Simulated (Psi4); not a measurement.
# C6H10O2 (methylacetylacetone): HF/3-21G

Aim: the vertical ionisation energy of C6H10O2 (methylacetylacetone) at HF/3-21G, from 2 runs. 

The calculation is run with Psi4 1.11.

## (1) The system as given

C6H10O2: 18 atoms, total charge 0, spin state singlet. SMILES: `CC(=O)C(C)C(C)=O`. The shape is that of a PBE0-D4/def2-TZVP optimisation. This is one conformer, not always the lowest.

Some bond lengths: C1–C2 1.500 Å, C2–O3 1.206 Å, C2–C4 1.531 Å, C4–C5 1.518 Å, C4–C6 1.531 Å, C6–C7 1.498 Å, C6–O8 1.205 Å, C1–H9 1.093 Å, C1–H10 1.088 Å, C1–H11 1.093 Å, C4–H12 1.093 Å, C5–H13 1.092 Å, C5–H14 1.092 Å, C5–H15 1.090 Å, C7–H16 1.088 Å, C7–H17 1.093 Å. Some angles: C1–C2–O3 122.5°, C1–C2–C4 117.2°, O3–C2–C4 120.2°, C2–C4–C5 114.5°, C2–C4–C6 105.2°, C5–C4–C6 111.7°, C4–C6–C7 115.8°, C4–C6–O8 121.0°, C7–C6–O8 123.2°, C2–C1–H9 110.2°.

## (2) Energy and forces at HF/3-21G

calc.dat

```
memory 2200 mb

molecule {
  0 1
  C     -2.064270    -0.548380     0.405820
  C     -0.660470    -0.569390     0.933390
  O     -0.283020    -1.383580     1.738680
  C      0.316680     0.461920     0.363990
  C     -0.301010     1.815310     0.062890
  C      0.897850    -0.188120    -0.894740
  C      2.063670    -1.103420    -0.677690
  O      0.414150     0.017210    -1.979130
  H     -2.057240    -0.510230    -0.686790
  H     -2.599020    -1.428940     0.755840
  H     -2.580110     0.351950     0.750390
  H      1.115010     0.538790     1.105930
  H      0.473010     2.519890    -0.246760
  H     -0.797050     2.226010     0.944540
  H     -1.021600     1.745290    -0.751330
  H      2.276980    -1.669410    -1.582530
  H      1.867290    -1.770710     0.165460
  H      2.939140    -0.504170    -0.407970
  symmetry c1
}

set globals {
  reference     rhf
  puream        true
  e_convergence 1e-09
  d_convergence 1e-08
  scf_type      pk
}

energy_value, wavefunction = gradient('hf/3-21G', return_wfn=True)
oeprop(wavefunction, 'MULLIKEN_CHARGES', 'QUADRUPOLE', 'MAYER_INDICES', title='HF')
```

On the command line:

```bash
$ psi4 -n 1 calc.dat calc.out
```

calc.out:

```text
[...]
  Running in c1 symmetry.
[...]
  Nuclear repulsion =  383.779186210406749
[...]
  Multiplicity = 1
[...]
  Nalpha       = 31
  Nbeta        = 31
[...]
    Number of basis functions: 92
[...]
   @RHF iter   1:  -380.40876126162095   -1.12966e+00   6.86466e-03 ADIIS/DIIS
[...]
   @RHF iter  14:  -380.62167211021927   -2.21689e-12   4.20583e-09 DIIS
[...]
  @RHF Final Energy:  -380.62167211021927
   => Energetics <=
    Nuclear Repulsion Energy =            383.7791862104067491
    One-Electron Energy =               -1278.8169524392683343
    Two-Electron Energy =                 514.4160941186422633
    Total Energy =                       -380.6216721102192651
[...]
  -Total Gradient:
     Atom            X                  Y                   Z
    ------   -----------------  -----------------  -----------------
       1        0.008742472162    -0.004540802625     0.007491928003
       2        0.002628867615    -0.006854531558     0.003003094169
       3       -0.005577728228     0.009123088767    -0.008434406136
       4       -0.011809654208     0.007397916778    -0.008200005543
       5        0.006167774567    -0.010387551660     0.003889996897
       6       -0.000163061440    -0.001433490377    -0.004407547099
       7       -0.008008014281     0.005462117363    -0.007542282322
       8        0.006415750780    -0.003529039623     0.011112544165
       9       -0.000017121201     0.001958777341    -0.006257256554
      10       -0.003033776098    -0.004969128406     0.002202869514
      11       -0.001805136594     0.005767819523     0.000775747330
      12        0.005194703037    -0.000699628590     0.005430315235
[...]
 Multipole Moments:
 ------------------------------------------------------------------------------------
     Multipole            Electronic (a.u.)      Nuclear  (a.u.)        Total (a.u.)
 ------------------------------------------------------------------------------------
 L = 1.  Multiply by 2.5417464519 to convert [e a0] to [Debye]
 Dipole X            :          0.8272052           -0.7489487            0.0782565
 Dipole Y            :         -2.6126851            3.2023492            0.5896642
 Dipole Z            :          0.0455608            0.1640394            0.2096002
 Magnitude           :                                                    0.6306823
 L = 2.  Multiply by 1.3450342976 to convert [e a0^2] to [Debye ang]
 Quadrupole XX       :       -388.1489726          356.2422759          -31.9066967
 Quadrupole XY       :         38.6356441          -39.2411256           -0.6054816
[...]
```

It took 15 s on 1 thread of Intel Xeon Platinum 8259CL at 2.50GHz (Skylake/Cascade Lake), shared host; peak memory 0.32 GiB.

## (3) The doublet cation at the same level

c6h10o2.xyz

```xyz
18
C6H10O2
C     -2.064270    -0.548380     0.405820
C     -0.660470    -0.569390     0.933390
O     -0.283020    -1.383580     1.738680
C      0.316680     0.461920     0.363990
C     -0.301010     1.815310     0.062890
C      0.897850    -0.188120    -0.894740
C      2.063670    -1.103420    -0.677690
O      0.414150     0.017210    -1.979130
H     -2.057240    -0.510230    -0.686790
H     -2.599020    -1.428940     0.755840
H     -2.580110     0.351950     0.750390
H      1.115010     0.538790     1.105930
H      0.473010     2.519890    -0.246760
H     -0.797050     2.226010     0.944540
H     -1.021600     1.745290    -0.751330
H      2.276980    -1.669410    -1.582530
H      1.867290    -1.770710     0.165460
H      2.939140    -0.504170    -0.407970
```

job.py

```python
import psi4

psi4.set_memory(2200000000)
psi4.set_num_threads(1)
psi4.core.set_output_file('run.log', False)

with open('c6h10o2.xyz') as f:
    atoms = ''.join(f.readlines()[2:])
geom = psi4.geometry('1 2\n' + atoms + 'symmetry c1\nno_reorient\nno_com')

psi4.set_options({
    'reference': 'uhf',
    'puream': True,
    'e_convergence': 1e-09,
    'd_convergence': 1e-08,
    'scf_type': 'pk',
    'maxiter': 100,
})

E, wfn = psi4.gradient('scf/3-21G', return_wfn=True)
psi4.oeprop(wfn, 'MULLIKEN_CHARGES', 'LOWDIN_CHARGES', 'QUADRUPOLE')
print('gradient / Eh bohr^-1')
print(E.np.round(6))
print(f'energy = {wfn.energy():.10f} Eh')
```

On the command line:

```bash
$ python job.py
```

run.log:

```text
[...]
  Running in c1 symmetry.
[...]
  Nuclear repulsion =  383.779186210406749
[...]
  Multiplicity = 2
[...]
  Nalpha       = 31
  Nbeta        = 30
[...]
    Number of basis functions: 92
[...]
   @UHF iter   1:  -380.06343019477845   -7.84332e-01   6.44602e-03 DIIS/ADIIS
[...]
   @UHF iter  29:  -380.28842049271219   -3.92220e-12   8.44738e-09 DIIS
[...]
   @S^2 Observed:                1.070817577E+00
[...]
  @UHF Final Energy:  -380.28842049271219
   => Energetics <=
    Nuclear Repulsion Energy =            383.7791862104067491
    One-Electron Energy =               -1264.9487129405688393
    Two-Electron Energy =                 500.8811062374498420
    Total Energy =                       -380.2884204927121914
  UHF NO Occupations:
  HONO-2 :   29  A 1.9792477
  HONO-1 :   30  A 1.8554357
  HONO-0 :   31  A 1.0000000
  LUNO+0 :   32  A 0.1445643
  LUNO+1 :   33  A 0.0207523
[...]
  -Total Gradient:
     Atom            X                  Y                   Z
    ------   -----------------  -----------------  -----------------
       1        0.012517322821    -0.001350007345     0.008414294584
       2        0.029619080858    -0.008281848243     0.022737578273
       3       -0.019072331464     0.017469814494    -0.019838941160
       4       -0.019153845746    -0.019830242870    -0.022871282763
       5        0.012185510794    -0.011801038444     0.002823715134
       6       -0.019058099841     0.020167799041    -0.010571931564
       7       -0.011460553997     0.009288814890    -0.006281552979
       8        0.018099797279    -0.008997649873     0.020408454926
       9       -0.000148898398     0.002586600427    -0.006815457486
      10       -0.002157544027    -0.005662383630     0.003336576868
      11       -0.003468580158     0.004973407364    -0.000475057285
      12        0.001213754410    -0.000699514074     0.010122111110
[...]
 Multipole Moments:
 ------------------------------------------------------------------------------------
     Multipole            Electronic (a.u.)      Nuclear  (a.u.)        Total (a.u.)
 ------------------------------------------------------------------------------------
 L = 1.  Multiply by 2.5417464519 to convert [e a0] to [Debye]
 Dipole X            :         -3.8858409            4.1198864            0.2340455
 Dipole Y            :         19.2726796          -19.3223929           -0.0497133
 Dipole Z            :          1.5104302           -1.3508896            0.1595405
 Magnitude           :                                                    0.2875793
 L = 2.  Multiply by 1.3450342976 to convert [e a0^2] to [Debye ang]
 Quadrupole XX       :       -379.9895217          356.5069943          -23.4825274
 Quadrupole XY       :         39.3839465          -40.4864106           -1.1024641
[...]
```

Standard output:

```text
gradient / Eh bohr^-1
[[ 0.012517 -0.00135   0.008414]
 [ 0.029619 -0.008282  0.022738]
 [-0.019072  0.01747  -0.019839]
 [-0.019154 -0.01983  -0.022871]
 [ 0.012186 -0.011801  0.002824]
 [-0.019058  0.020168 -0.010572]
 [-0.011461  0.009289 -0.006282]
 [ 0.0181   -0.008998  0.020408]
 [-0.000149  0.002587 -0.006815]
 [-0.002158 -0.005662  0.003337]
 [-0.003469  0.004973 -0.000475]
 [ 0.001214 -0.0007    0.010122]
 [ 0.003612  0.004836 -0.003604]
 [-0.004383  0.002147  0.00516 ]
 [-0.003092 -0.001363 -0.005168]
 [ 0.000917 -0.00256  -0.006735]
 [-0.00051  -0.002661  0.0066  ]
 [ 0.004341  0.001738  0.002759]]
energy = -380.2884204927 Eh
```

It took 14 s on 1 thread of Intel Xeon Platinum 8259CL at 2.50GHz (Skylake/Cascade Lake), shared host; peak memory 0.32 GiB.

## (4) What came out

At HF/3-21G:

| quantity | value |
| --- | --- |
| singlet C6H10O2: total energy | -380.62167 Eh |
| singlet C6H10O2: dipole moment | 1.60 D |
| singlet C6H10O2: HOMO energy | -10.77 eV |
| singlet C6H10O2: LUMO energy | 3.38 eV |
| singlet C6H10O2: HOMO–LUMO gap | 14.16 eV |
| singlet C6H10O2: largest force on an atom | 0.831 eV/Å |
| doublet cation: total energy | -380.28842 Eh |
| doublet cation: HOMO energy (highest over α and β) | -14.46 eV |
| doublet cation: LUMO energy (lowest over α and β) | -7.12 eV |
| doublet cation: ⟨S²⟩ | 1.071 |
| doublet cation: largest force on an atom | 1.967 eV/Å |
| vertical ionisation energy (to the doublet cation) | 9.068 eV |

In words: Removing an electron at fixed nuclei costs 9.07 eV (209 kcal/mol). The largest force (singlet C6H10O2) is 0.83 eV/Å: the shape isn't a stationary point for this species at this level. The negative HOMO energy of the first species, 10.77 eV, lies 1.70 eV above that difference. ⟨S²⟩ (doublet cation) is 1.07 where a pure doublet has 0.75: the reference is spin-contaminated. Mulliken charges (doublet cation) run from -0.67 on C1 to +0.56 on C2; they depend strongly on the basis.
